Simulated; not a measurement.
# Cs3As: the cost of one run

Computed with an electronic-structure code (DFT PBE, scalar-relativistic, plane waves, PAW, unless a step's input says otherwise).

### 1 Starting point

The structure is orthorhombic, space group Cmmm (No. 65). The conventional cell has a = 4.679 Å, b = 6.260 Å, c = 12.726 Å, α = 90.00°, β = 90.00°, γ = 90.00°. Around Cs (site symmetry mm2) lie 8 Cs at 3.88 to 4.40 Å and 2 As at 4.02 Å. Around Cs (site symmetry mmm) lie 12 Cs at 3.88 to 4.40 Å. As (site symmetry mmm) has 4 As at 3.91 Å and 4 Cs at 4.02 Å as nearest neighbours.

Coordinates:

```
Cs As
1.0
     2.33930   -3.13019    0.00000
     2.33930    3.13019    0.00000
     0.00000    0.00000   12.72601
Cs As
3 1
Direct
  0.50000 0.50000 0.74332
  0.00000 0.00000 0.50000
  0.50000 0.50000 0.25668
  0.00000 0.00000 0.00000
```

The cell is invented: species swapped into a database cell of Nb3In (Cmmm, No. 65), with Cs on the Nb sites and As on the In sites. Its size is a rough estimate.

### 2 A first look at the guess

Input file input.yaml:

```yaml
crystal:
  lattice:
    - [2.33929941, -3.13019403, 0.0]
    - [2.33929941, 3.13019403, 0.0]
    - [0.0, 0.0, 12.72601292]
  atoms:
    - { symbol: Cs, position: [0.5, 0.5, 0.74331564] }
    - { symbol: Cs, position: [0.0, 0.0, 0.5] }
    - { symbol: Cs, position: [0.5, 0.5, 0.25668436] }
    - { symbol: As, position: [0.0, 0.0, 0.0] }
basis:
  ecutwfc: 420
kpoints:
  mp_grid: { grid: [4, 4, 2] }
hamiltonian:
  xc: pbe
scf:
  occupations: { method: gaussian, width: 0.1 }
  lower_state_search: "off"
output:
  forces: true
  stress: true
  eigenvalues: true
```

Launch:

```console
$ dft run input.yaml --threads 1 --pin off --max-ram 2048MiB --backend cpu --events-out ev --progress --plain --runs-dir out
```

**Question.** How long does this run take on 1 thread of Arm Neoverse V1, shared host, and how much memory does it need?

About 5.3 s, with a peak of 0.41 GiB.
